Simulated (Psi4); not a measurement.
# UB2PLYP/aug-cc-pVDZ (density fitting for correlation) run of SiF3 (trifluorosilyl)

Aim: the vertical electron affinity of SiF3 (trifluorosilyl) at UB2PLYP/aug-cc-pVDZ (density fitting for correlation), from 2 runs. 

The results are computed with Psi4 1.11.

## (1) The molecule

The species is SiF3 (4 atoms), meant as a doublet with charge 0. As SMILES, `F[Si](F)F`. The shape is that of a PBE0-D4/def2-TZVP optimisation.

Bond lengths: F1–Si2 1.581 Å, Si2–F3 1.581 Å, Si2–F4 1.581 Å. Angles: F1–Si2–F3 107.9°, F1–Si2–F4 107.9°, F3–Si2–F4 107.9°.

## (2) The energy at UB2PLYP/aug-cc-pVDZ (density fitting for correlation)

Input file f3si.inp:

```
memory 1600 mb

molecule {
  0 2
  F      0.784850    -0.507040     1.151700
  Si    -0.282750     0.213060     0.234280
  F     -0.994260    -0.892250    -0.644340
  F      0.492160     1.186230    -0.741640
  symmetry c1
  no_reorient
  no_com
}

set basis aug-cc-pVDZ
set reference uks
set puream true
set e_convergence 1e-09
set d_convergence 1e-08
set scf_type pk
set dft_radial_points 99
set dft_spherical_points 590
set num_frozen_docc 8
set maxiter 100

energy_value = energy("b2plyp")
```

Command:

```
psi4 -n 1 f3si.inp f3si.out
```

f3si.out:

```text
[...]
  Running in c1 symmetry.
[...]
  Nuclear repulsion =  176.798451223300987
[...]
  Multiplicity = 2
[...]
  Nalpha       = 21
  Nbeta        = 20
[...]
    Number of basis functions: 96
[...]
   @UKS iter   1:  -588.52569554859474   -5.56101e-01   6.14262e-03 DIIS/ADIIS
[...]
   @UKS iter  11:  -588.64208497260802   -2.16005e-12   2.90785e-09 DIIS
[...]
   @S^2 Observed:                7.514984085E-01
[...]
    Orbital Energies [Eh]
    ---------------------
    Alpha Occupied:
       1A    -67.409897     2A    -25.411448     3A    -25.411430
       4A    -25.411422     5A     -5.784976     6A     -4.040395
       7A     -4.038024     8A     -4.038024     9A     -1.425126
      10A     -1.396989    11A     -1.396965    12A     -0.713283
      13A     -0.635612    14A     -0.635593    15A     -0.606684
      16A     -0.578803    17A     -0.578794    18A     -0.552832
      19A     -0.552814    20A     -0.536584    21A     -0.341549
    Alpha Virtual:
      22A      0.028056    23A      0.028067    24A      0.035693
      25A      0.038959    26A      0.109317    27A      0.109349
[...]
  @UKS Final Energy:  -588.64208497260802
   => Energetics <=
    Nuclear Repulsion Energy =            176.7984512233009866
    One-Electron Energy =               -1170.4161922094531292
    Two-Electron Energy =                 430.0376763836721352
    DFT Exchange-Correlation Energy =     -25.0620203701279713
    Empirical Dispersion Energy =           0.0000000000000000
    VV10 Nonlocal Energy =                  0.0000000000000000
    Total Energy =                       -588.6420849726079041
[...]
 Multipole Moments:
 ------------------------------------------------------------------------------------
     Multipole            Electronic (a.u.)      Nuclear  (a.u.)        Total (a.u.)
 ------------------------------------------------------------------------------------
 L = 1.  Multiply by 2.5417464519 to convert [e a0] to [Debye]
 Dipole X            :          2.3122422           -2.6716003           -0.3593581
 Dipole Y            :         -1.7425323            2.0131252            0.2705930
 Dipole Z            :         -1.9160120            2.2136252            0.2976131
 Magnitude           :                                                    0.5393815
[...]
```

Run time: 27 s. Hardware: 1 thread of AMD EPYC 7R43 (Zen 3), shared host; peak memory 0.74 GiB.

## (3) The singlet anion

Input file f3si.xyz:

```xyz
4
F3Si
F      0.784850    -0.507040     1.151700
Si    -0.282750     0.213060     0.234280
F     -0.994260    -0.892250    -0.644340
F      0.492160     1.186230    -0.741640
```

Input file run_ase.py:

```python
import numpy as np
from ase.calculators.psi4 import Psi4
from ase.io import read

a = read('f3si.xyz')
calc = Psi4(atoms=a, method='b2plyp', basis='aug-cc-pVDZ', memory='1600MB', num_threads=1, charge=-1, multiplicity=1, label='f3si')
calc.psi4.set_options({'puream': True, 'e_convergence': 1e-09, 'd_convergence': 1e-08, 'scf_type': 'pk', 'dft_radial_points': 99, 'dft_spherical_points': 590, 'num_frozen_docc': 8})
a.calc = calc

print(f'energy: {a.get_potential_energy():.6f} eV')
```

Command:

```
python run_ase.py
```

f3si.dat:

```text
[...]
  Running in c1 symmetry.
[...]
  Nuclear repulsion =  176.798451223300987
[...]
  Multiplicity = 1
[...]
  Nalpha       = 21
  Nbeta        = 21
[...]
    Number of basis functions: 96
[...]
   @RKS iter   1:  -588.53146571768411   -5.61871e-01   6.73488e-03 ADIIS/DIIS
[...]
   @RKS iter  11:  -588.68965473550122   -1.81899e-12   1.15176e-09 DIIS
[...]
    Orbital Energies [Eh]
    ---------------------
    Doubly Occupied:
       1A    -67.110454     2A    -25.176719     3A    -25.176709
       4A    -25.176702     5A     -5.489394     6A     -3.743885
       7A     -3.743885     8A     -3.738933     9A     -1.191620
      10A     -1.164732    11A     -1.164715    12A     -0.476434
      13A     -0.404618    14A     -0.404602    15A     -0.371078
      16A     -0.350949    17A     -0.350939    18A     -0.325883
      19A     -0.325868    20A     -0.311480    21A     -0.014567
[...]
  @RKS Final Energy:  -588.68965473550122
   => Energetics <=
    Nuclear Repulsion Energy =            176.7984512233009866
    One-Electron Energy =               -1180.4898977609150279
    Two-Electron Energy =                 440.1858099172259244
    DFT Exchange-Correlation Energy =     -25.1840181151130444
    Empirical Dispersion Energy =           0.0000000000000000
    VV10 Nonlocal Energy =                  0.0000000000000000
    Total Energy =                       -588.6896547355012217
[...]
 Multipole Moments:
 ------------------------------------------------------------------------------------
     Multipole            Electronic (a.u.)      Nuclear  (a.u.)        Total (a.u.)
 ------------------------------------------------------------------------------------
 L = 1.  Multiply by 2.5417464519 to convert [e a0] to [Debye]
 Dipole X            :          1.2401433           -0.3567990            0.8833443
 Dipole Y            :         -0.9348129            0.2688580           -0.6659549
 Dipole Z            :         -1.0277941            0.2956353           -0.7321588
 Magnitude           :                                                    1.3265933
[...]
```

On the terminal:

```text
energy: -16025.397627 eV
```

It took 19 s on 1 thread of AMD EPYC 7R43 (Zen 3), shared host; peak memory 0.77 GiB.

## (4) Summary of results

Level: UB2PLYP/aug-cc-pVDZ (density fitting for correlation), 8 core orbitals frozen.

| quantity | value |
| --- | --- |
| doublet SiF3: total energy | -588.86504 Eh |
| doublet SiF3: HOMO energy (SCF part's orbitals) (highest over α and β) | -9.29 eV |
| doublet SiF3: LUMO energy (SCF part's orbitals) (lowest over α and β) | -2.37 eV |
| doublet SiF3: ⟨S²⟩ | 0.751 |
| singlet anion: total energy | -588.92251 Eh |
| singlet anion: HOMO energy (SCF part's orbitals) | -0.40 eV |
| singlet anion: LUMO energy (SCF part's orbitals) | 4.42 eV |
| singlet anion: HOMO–LUMO gap (to an unbound level, set by the basis) | 4.82 eV |
| vertical electron affinity (to the singlet anion) | 1.564 eV |

In words: At fixed nuclei the extra electron is bound by 1.56 eV (151 kJ/mol).
